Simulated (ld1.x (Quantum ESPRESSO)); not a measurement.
**Barium: generating and testing a TM potential**

Do these settings give a usable potential? It is generated, then checked for transferability, scattering, ghosts and hardness.

Method: ld1.x (Quantum ESPRESSO) 7.5, PBE, scalar-relativistic.

## Step 1: Settings

The settings as typed:

* element: barium (Ba, Z = 56)
* type: norm-conserving Troullier–Martins (Kleinman–Bylander form)
* frozen core: [Xe]
* valence charge: 2
* reference configuration: 5d0 6s2 6p0
* partial waves: 6s (bound): rc 3.70 bohr; 6p (bound, empty): rc 3.50 bohr; 5d (bound, empty): rc 3.20 bohr
* local potential: all-electron potential smoothed inside 2.75 bohr (lloc = -1)
* core correction: a·sin(br)/r model core inside 2.60 bohr

The outer shells as boxes (Hund's rule for the drawing; the calculation is spin-unpolarised):

```
[Xe] core
5d [  ][  ][  ][  ][  ]
6s [↑↓]
6p [  ][  ][  ]
```

## Step 2: Generating the potential

Ba.in

```
 &input
   title='Ba', zed=56., rel=1, dft='PBE', iswitch=3,
   config='[Xe] 5d0 6s2 6p0',
   nld=3, rlderiv=4.00, eminld=-2.0, emaxld=5.0, deld=0.02
 /
 &inputp
   pseudotype=2, tm=.true., lloc=-1, rcloc=2.75,
   nlcc=.true., rcore=2.60,
   file_pseudopw='Ba.UPF', file_wfcaegen='ae.wfc', file_wfcncgen='nc.wfc', file_beta='beta', file_chi='chi'
 /
3
6S  1  0   2.00   0.00  3.70  3.70  0.0
6P  2  1   0.00   0.00  3.50  3.50  0.0
5D  3  2   0.00   0.00  3.20  3.20  0.0
 &test
   configts(1)='5d0 6s2 6p0'
 /
```

On the command line:

```sh
$ ld1.x < Ba.in > Ba.out
```

The output, Ba.out (without the banner and most projector matrices):

```text
     Program LD1 v.7.5
     --------------------------- All-electron run ----------------------------

     Ba
     scalar relativistic calculation

     atomic number is 56.00
     dft =PBE   lsd =0 sic =0 latt =0  beta=0.20 tr2=1.0E-14
     Exchange-correlation= PBE
                           (   1   4   3   4   0   0   0)
     mesh =1251 r(mesh) =  99.44933 a.u. xmin = -7.00 dx = 0.01250
     1 Ry =  13.60569312 eV, c = 137.03599908

     n l     nl                  e(Ry)          e(Ha)          e(eV)
     1 0     1S 1( 2.00)     -2738.5853     -1369.2927    -37260.3516
     2 0     2S 1( 2.00)      -432.8599      -216.4299     -5889.3583
     2 1     2P 1( 6.00)      -388.1370      -194.0685     -5280.8732
     3 0     3S 1( 2.00)       -91.3707       -45.6853     -1243.1616
     3 1     3P 1( 6.00)       -77.0351       -38.5175     -1048.1154
     4 0     4S 1( 2.00)       -17.9264        -8.9632      -243.9009
     4 1     4P 1( 6.00)       -13.3031        -6.6515      -180.9974
     3 2     3D 1(10.00)       -56.2210       -28.1105      -764.9254
     5 0     5S 1( 2.00)        -2.4750        -1.2375       -33.6742
     5 1     5P 1( 6.00)        -1.3771        -0.6885       -18.7362
     4 2     4D 1(10.00)        -6.5915        -3.2957       -89.6816
     5 2     5D 1( 0.00)        -0.1483        -0.0742        -2.0184
     6 0     6S 1( 2.00)        -0.2374        -0.1187        -3.2298
     6 1     6P 1( 0.00)        -0.0914        -0.0457        -1.2431

     final scf error:  4.6E-15 reached in  24 iterations

     Etot =  -16271.136493 Ry,   -8135.568246 Ha, -221380.089882 eV

     Ekin =   17177.543448 Ry,    8588.771724 Ha,  233712.384758 eV
     Encl =  -39371.507813 Ry,  -19685.753907 Ha, -535676.653095 eV
     Eh   =    6317.763271 Ry,    3158.881635 Ha,   85957.548284 eV
     Exc  =    -394.935398 Ry,    -197.467699 Ha,   -5373.369828 eV

     normalization and overlap integrals

     s(1S/1S) =  1.000000  <r> =   0.0256  <r2> =    0.0009  r(max) =   0.0164
     s(2S/2S) =  1.000000  <r> =   0.1097  <r2> =    0.0142  r(max) =   0.0930
     s(2P/2P) =  1.000000  <r> =   0.0962  <r2> =    0.0113  r(max) =   0.0742
     s(3S/3S) =  1.000000  <r> =   0.2919  <r2> =    0.0974  r(max) =   0.2657
     s(3P/3P) =  1.000000  <r> =   0.2899  <r2> =    0.0975  r(max) =   0.2591
     s(4S/4S) =  1.000000  <r> =   0.6739  <r2> =    0.5124  r(max) =   0.6217
     s(4P/4P) =  1.000000  <r> =   0.7155  <r2> =    0.5822  r(max) =   0.6535
     s(3D/3D) =  1.000000  <r> =   0.2666  <r2> =    0.0839  r(max) =   0.2148
     s(5S/5S) =  1.000000  <r> =   1.6386  <r2> =    3.0189  r(max) =   1.4728
     s(5P/5P) =  1.000000  <r> =   1.9202  <r2> =    4.1873  r(max) =   1.6689
     s(4D/4D) =  1.000000  <r> =   0.8004  <r2> =    0.7442  r(max) =   0.6957
     s(5D/5D) =  1.000000  <r> =   3.5600  <r2> =   15.5520  r(max) =   2.4897
     s(6S/6S) =  1.000000  <r> =   4.7902  <r2> =   25.9466  r(max) =   4.1564
     s(6P/6P) =  1.000000  <r> =   6.4470  <r2> =   47.4223  r(max) =   5.4040

     ------------------------ End of All-electron run ------------------------

     --------------------- Generating NC pseudopotential ---------------------

      Generating local potential from pseudized AE potential:
      Matching radius rcloc =   2.7500

      Local pseudo, rcloc= 2.717 Estimated cut-off energy=     3.39 Ry

      Computing core charge for nlcc:

       r > 2.62 : true rho core
       r < 2.62 : rho core = a sin(br)/r    a=   1.59  b=   1.02

      Integrated core pseudo-charge :   5.28

      Wfc   6S  rcut= 3.668  Using Troullier-Martins method

      Wfc   6P  rcut= 3.489  Using Troullier-Martins method

      Wfc   5D  rcut= 3.237  Using Troullier-Martins method

     ------------------- End of pseudopotential generation -------------------

     [... the all-electron block is printed once more ...]


     Computing logarithmic derivative in   3.97855
     Computing logarithmic derivative in   3.97855
     Computing the partial wave expansion
     R is outside the sphere for l=    0 j= 0.00
     R is outside the sphere for l=    1 j= 0.00
     R is outside the sphere for l=    2 j= 0.00

     ---------------------- Testing the pseudopotential ----------------------

     Ba
     scalar relativistic calculation

     atomic number is 56.00   valence charge is  2.00
     dft =PBE   lsd =0 sic =0 latt =0  beta=0.20 tr2=1.0E-14
     mesh =1251 r(mesh) =  99.44933 xmin = -7.00 dx = 0.01250

     n l     nl             e AE (Ry)        e PS (Ry)    De AE-PS (Ry)
     3 2     5D   1( 0.00)       -0.14835       -0.14835       -0.00000
     1 0     6S   1( 2.00)       -0.23738       -0.23738       -0.00000
     2 1     6P   1( 0.00)       -0.09137       -0.09137       -0.00000

     eps = 2.0E-15  iter =  3

     Etot =  -16271.136493 Ry,   -8135.568246 Ha, -221380.089882 eV
     Etotps =    -4.557926 Ry,      -2.278963 Ha,     -62.013741 eV

     Ekin =       0.245321 Ry,       0.122661 Ha,       3.337763 eV
     Encl =      -1.936187 Ry,      -0.968093 Ha,     -26.343163 eV
     Ehrt =       0.750977 Ry,       0.375489 Ha,      10.217568 eV
     Ecxc =      -4.002335 Ry,      -2.001168 Ha,     -54.454545 eV
     (Ecc =      -3.425100 Ry,      -1.712550 Ha,     -46.600856 eV)
     Epseu=       0.384298 Ry,       0.192149 Ha,       5.228636 eV

     ---------------------- End of pseudopotential test ----------------------
```

Run time: 1.5 s. Hardware: 1 thread of Neoverse-V1, shared host. This counts the later configuration tests of the new file too.

Partial waves on a coarse radial grid (AE all-electron, PS pseudo):

```
r (bohr)    6s AE   6s PS
   0.185  -0.0894  0.0095
   0.370   0.0516  0.0194
   0.555   0.1467  0.0300
   0.740   0.0324  0.0418
   0.925  -0.1196  0.0552
   1.110  -0.2165  0.0707
   1.295  -0.2428  0.0887
   1.480  -0.2125  0.1099
   1.665  -0.1454  0.1347
   1.850  -0.0588  0.1635
   2.035   0.0340  0.1965
   2.220   0.1245  0.2335
   2.405   0.2075  0.2738
   2.590   0.2804  0.3162
   2.775   0.3424  0.3589
   2.960   0.3935  0.3995
   3.145   0.4344  0.4359
   3.330   0.4661  0.4663
   3.515   0.4896  0.4896
   3.700   0.5061  0.5061
   3.885   0.5163  0.5163
   4.070   0.5209  0.5209
   4.255   0.5206  0.5206
   4.440   0.5161  0.5161
   4.625   0.5079  0.5079
   4.810   0.4966  0.4966
```

## Step 3: Testing the new file in other configurations

Ba.test.in

```
 &input
   title='Ba', zed=56., rel=1, dft='PBE', iswitch=2,
   config='[Xe] 5d0 6s2 6p0'
 /
 &test
   file_pseudo='Ba.UPF', nconf=8,
   configts(1)='5d0 6s2 6p0',
   configts(2)='5d0 6s1 6p0',
   configts(3)='5d0 6s1.5 6p0',
   configts(4)='5d0 6s1 6p1',
   configts(5)='5d0.5 6s1.5 6p0',
   configts(6)='5d1 6s0 6p0',
   configts(7)='5d0 6s0 6p1',
   configts(8)='5d0 6s0 6p2'
 /
```

On the command line:

```sh
$ ld1.x < Ba.test.in > Ba.test.out
```

Ba.test.out, the pseudopotential blocks:

```text
     ---------------------- Testing the pseudopotential ----------------------

     Ba
     scalar relativistic calculation

     atomic number is 56.00   valence charge is  2.00
     dft =PBE   lsd =0 sic =0 latt =0  beta=0.20 tr2=1.0E-14
     mesh =1251 r(mesh) =  99.44933 xmin = -7.00 dx = 0.01250

     n l     nl             e AE (Ry)        e PS (Ry)    De AE-PS (Ry)
     3 2     5D   1( 0.00)       -0.14835       -0.14835       -0.00000
     1 0     6S   1( 2.00)       -0.23738       -0.23738        0.00000
     2 1     6P   1( 0.00)       -0.09137       -0.09137       -0.00000

     eps = 2.7E-16  iter =  3

     Etot =  -16271.136493 Ry,   -8135.568246 Ha, -221380.089881 eV
     Etotps =    -4.557926 Ry,      -2.278963 Ha,     -62.013742 eV

     Ekin =       0.245321 Ry,       0.122660 Ha,       3.337762 eV
     Encl =      -1.936187 Ry,      -0.968093 Ha,     -26.343162 eV
     Ehrt =       0.750977 Ry,       0.375489 Ha,      10.217567 eV
     Ecxc =      -4.002335 Ry,      -2.001168 Ha,     -54.454545 eV
     (Ecc =      -3.425100 Ry,      -1.712550 Ha,     -46.600856 eV)
     Epseu=       0.384298 Ry,       0.192149 Ha,       5.228636 eV

     ---------------------- End of pseudopotential test ----------------------

     ---------------------- Testing the pseudopotential ----------------------

     Ba
     [...]
     n l     nl             e AE (Ry)        e PS (Ry)    De AE-PS (Ry)
     3 2     5D   1( 0.00)       -0.51980       -0.52230        0.00250
     1 0     6S   1( 1.00)       -0.55743       -0.55879        0.00136
     2 1     6P   1( 0.00)       -0.36654       -0.36517       -0.00137

     eps = 1.4E-15  iter =  7

     Etot =  -16270.742401 Ry,   -8135.371201 Ha, -221374.727994 eV
     Etotps =    -4.163388 Ry,      -2.081694 Ha,     -56.645786 eV
     dEtot_ae =       0.394091 Ry
     dEtot_ps =       0.394537 Ry,   Delta E=      -0.000446 Ry

     [...]
     ---------------------- End of pseudopotential test ----------------------

     ---------------------- Testing the pseudopotential ----------------------

     Ba
     [...]
     n l     nl             e AE (Ry)        e PS (Ry)    De AE-PS (Ry)
     3 2     5D   1( 0.00)       -0.32586       -0.32650        0.00064
     1 0     6S   1( 1.50)       -0.39253       -0.39279        0.00026
     2 1     6P   1( 0.00)       -0.22389       -0.22349       -0.00040

     eps = 8.6E-15  iter =  7

     Etot =  -16270.979487 Ry,   -8135.489744 Ha, -221377.953717 eV
     Etotps =    -4.400860 Ry,      -2.200430 Ha,     -59.876748 eV
     dEtot_ae =       0.157005 Ry
     dEtot_ps =       0.157066 Ry,   Delta E=      -0.000061 Ry

     [...]
     ---------------------- End of pseudopotential test ----------------------

     ---------------------- Testing the pseudopotential ----------------------

     Ba
     [...]
     n l     nl             e AE (Ry)        e PS (Ry)    De AE-PS (Ry)
     3 2     5D   1( 0.00)       -0.20816       -0.21137        0.00321
     1 0     6S   1( 1.00)       -0.27994       -0.28149        0.00155
     2 1     6P   1( 1.00)       -0.12773       -0.12798        0.00024

     eps = 7.6E-15  iter =  7

     Etot =  -16270.987348 Ry,   -8135.493674 Ha, -221378.060664 eV
     Etotps =    -4.408244 Ry,      -2.204122 Ha,     -59.977211 eV
     dEtot_ae =       0.149145 Ry
     dEtot_ps =       0.149682 Ry,   Delta E=      -0.000538 Ry

     [...]
     ---------------------- End of pseudopotential test ----------------------

     ---------------------- Testing the pseudopotential ----------------------

     Ba
     [...]
     n l     nl             e AE (Ry)        e PS (Ry)    De AE-PS (Ry)
     3 2     5D   1( 0.50)       -0.12135       -0.11819       -0.00316
     1 0     6S   1( 1.50)       -0.21974       -0.22007        0.00033
     2 1     6P   1( 0.00)       -0.08168       -0.08172        0.00005

     eps = 2.1E-15  iter =  7

     Etot =  -16271.089625 Ry,   -8135.544812 Ha, -221379.452209 eV
     Etotps =    -4.510027 Ry,      -2.255013 Ha,     -61.362043 eV
     dEtot_ae =       0.046868 Ry
     dEtot_ps =       0.047899 Ry,   Delta E=      -0.001031 Ry

     [...]
     ---------------------- End of pseudopotential test ----------------------

     ---------------------- Testing the pseudopotential ----------------------

     Ba
     [...]
     n l     nl             e AE (Ry)        e PS (Ry)    De AE-PS (Ry)
     3 2     5D   1( 1.00)       -0.43498       -0.42772       -0.00726  !
     1 0     6S   1( 0.00)       -0.49762       -0.49850        0.00088
     2 1     6P   1( 0.00)       -0.32008       -0.32059        0.00051

     eps = 8.8E-15  iter =  6

     Etot =  -16270.692287 Ry,   -8135.346143 Ha, -221374.046153 eV
     Etotps =    -4.109075 Ry,      -2.054537 Ha,     -55.906807 eV
     dEtot_ae =       0.444206 Ry
     dEtot_ps =       0.448851 Ry,   Delta E=      -0.004646 Ry

     [...]
     ---------------------- End of pseudopotential test ----------------------

     ---------------------- Testing the pseudopotential ----------------------

     Ba
     [...]
     n l     nl             e AE (Ry)        e PS (Ry)    De AE-PS (Ry)
     3 2     5D   1( 0.00)       -0.57754       -0.59282        0.01528  !
     1 0     6S   1( 0.00)       -0.60009       -0.60859        0.00850  !
     2 1     6P   1( 1.00)       -0.40920       -0.41104        0.00184

     eps = 4.8E-15  iter = 10

     Etot =  -16270.551345 Ry,   -8135.275673 Ha, -221372.128542 eV
     Etotps =    -3.967743 Ry,      -1.983871 Ha,     -53.983890 eV
     dEtot_ae =       0.585148 Ry
     dEtot_ps =       0.590183 Ry,   Delta E=      -0.005036 Ry

     [...]
     ---------------------- End of pseudopotential test ----------------------

     ---------------------- Testing the pseudopotential ----------------------

     Ba
     [...]
     n l     nl             e AE (Ry)        e PS (Ry)    De AE-PS (Ry)
     3 2     5D   1( 0.00)       -0.26249       -0.27387        0.01138  !
     1 0     6S   1( 0.00)       -0.31598       -0.32147        0.00549  !
     2 1     6P   1( 2.00)       -0.15757       -0.15907        0.00150

     eps = 6.3E-15  iter = 10

     Etot =  -16270.832147 Ry,   -8135.416073 Ha, -221375.949044 eV
     Etotps =    -4.250496 Ry,      -2.125248 Ha,     -57.830946 eV
     dEtot_ae =       0.304346 Ry
     dEtot_ps =       0.307430 Ry,   Delta E=      -0.003084 Ry

     [...]
     ---------------------- End of pseudopotential test ----------------------
```

The tests as a table, with energies relative to 5d0 6s2 6p0.

| valence configuration | charge | ΔE all-electron (eV) | error AE − PS (meV) |
| --- | --- | --- | --- |
| 5d0 6s1 6p0 | +1 | 5.362 | -6.1 |
| 5d0 6s1.5 6p0 | +0.5 | 2.136 | -0.8 |
| 5d0 6s1 6p1 | 0 | 2.029 | -7.3 |
| 5d0.5 6s1.5 6p0 | 0 | 0.638 | -14 |
| 5d1 6s0 6p0 | +1 | 6.044 | -63 |
| 5d0 6s0 6p1 | +1 | 7.961 | -69 |
| 5d0 6s0 6p2 | 0 | 4.141 | -42 |

## Step 4: Does it scatter like the atom?

Taken from the files of the generation run. The phase is arctan(r·u′/u) with u = r·R, unwrapped, with energies in Ry. A pole is an energy at which the radial function vanishes at the test radius. The pseudo phase is shifted by a multiple of π to meet the all-electron one at the reference energy. Levels narrower than the energy grid can be missing from the poles. The last column is the largest difference on the grid between −1 and +1 Ry.

```tsv
channel	radius (bohr)	reference (Ry)	poles AE	poles PS	window around the reference with phases within 0.05 rad (Ry)	largest difference near zero (rad)
s	3.98	-0.24	0.97	0.77, 2.68	below 0.8	0.056
p	3.98	-0.09	-1.33, 1.71	-0.38, 2.11, 4.80	-0.3 to 0.1	3.073
d	3.98	-0.15	0.20, 3.11	0.20, 3.02	below 1.3	0.005
```

Phases (rad) along the scan:

```
E (Ry)    p AE    p PS    s AE    s PS
 -2.00   1.358   1.376   1.374   1.367
 -1.52   1.187   1.343   1.328   1.322
 -1.04  -1.776   1.288   1.243   1.238
 -0.56  -1.893   1.153   0.993   0.989
 -0.08  -2.171  -2.171  -0.560  -0.567
  0.40  -3.659  -3.411  -1.386  -1.412
  0.88  -4.475  -4.365  -1.552  -1.609
  1.36  -4.648  -4.581  -1.641  -1.874
  1.84  -4.732  -4.675  -1.730  -4.356
  2.32  -4.800  -4.741  -1.901  -4.646
  2.80  -4.889  -4.815  -2.825  -4.729
  3.28  -5.106  -5.019  -4.323  -4.792
  3.76  -6.592  -7.420  -4.550  -4.877
  4.24  -7.562  -7.767  -4.632  -5.101
  4.72  -7.720  -7.845  -4.678  -6.837
```

## Step 5: Plane-wave convergence, by spherical Bessel functions

A separate test, outside the generator: the pseudo-atom's Hamiltonian at the reference potential is diagonalised in spherical Bessel functions j_l(qr) that vanish at 20 bohr, with q² up to the cutoff.

All-electron valence levels (Ry): 6s -0.2374, 6p -0.0914, 5d -0.1484. The lowest levels of each channel (Ry) by cutoff; the last column sums, over occupied levels, occupation times the distance from the level at 400 Ry. A positive value at high cutoff is not a bound level.

```
cutoff (Ry)     s #1     s #2     p #1     p #2     d #1    f #1  Σ f·Δε (mRy)
          6  -2.0356  -0.2371  -0.1076   0.0379  -0.1245  0.0821           0.7
          8  -2.2902  -0.2373  -0.1666  -0.0656  -0.1436  0.0821           0.1
         10  -2.3439  -0.2373  -0.2891  -0.0868  -0.1473  0.0821           0.1
        400  -2.3756  -0.2374  -0.3921  -0.0913  -0.1484  0.0821           0.0
```

The sum stays within 10 mRy from 6 Ry or less and within 1 mRy from 6 Ry or less. The sum leaves out empty levels, which can need more. Ghost test: ghost states, bound below the all-electron valence or empty levels of the same l: s at -32.3 eV, p at -5.3 eV.

## Step 6: Outcome

```
                                                quantity                          value
               cutoffs for 10 and 1 mRy, occupied levels  6 Ry or less and 6 Ry or less
                                            bound ghosts  s at -32.32 eV, p at -5.33 eV
                            largest test error (AE − PS)       -69 meV, for 5d0 6s0 6p1
largest phase difference near zero energy, channels read                      3.073 rad
```

**Reading.** A bound ghost (s, p) makes it unfit for use: electrons can fall into a state that the atom doesn't have. Close by lies the frozen 5s level (-33.7 eV). The worst unpolarised test, 5d0 6s0 6p1, is off by 69 meV on 8.0 eV; by total energies transferability rates as fair. It counts as soft on the atom at that tolerance, with 6 Ry or less needed at the looser tolerance. That counts occupied waves only; other projectors can need more. Of the channels read, p scatters worst near zero energy, by up to 3.07 rad. A step near π is an extra or missing state, not a misfit of shape. The pseudo curves have a pole with no partner nearby in the atom's: p at -0.38 Ry. All of this concerns the isolated atom, not yet a solid.
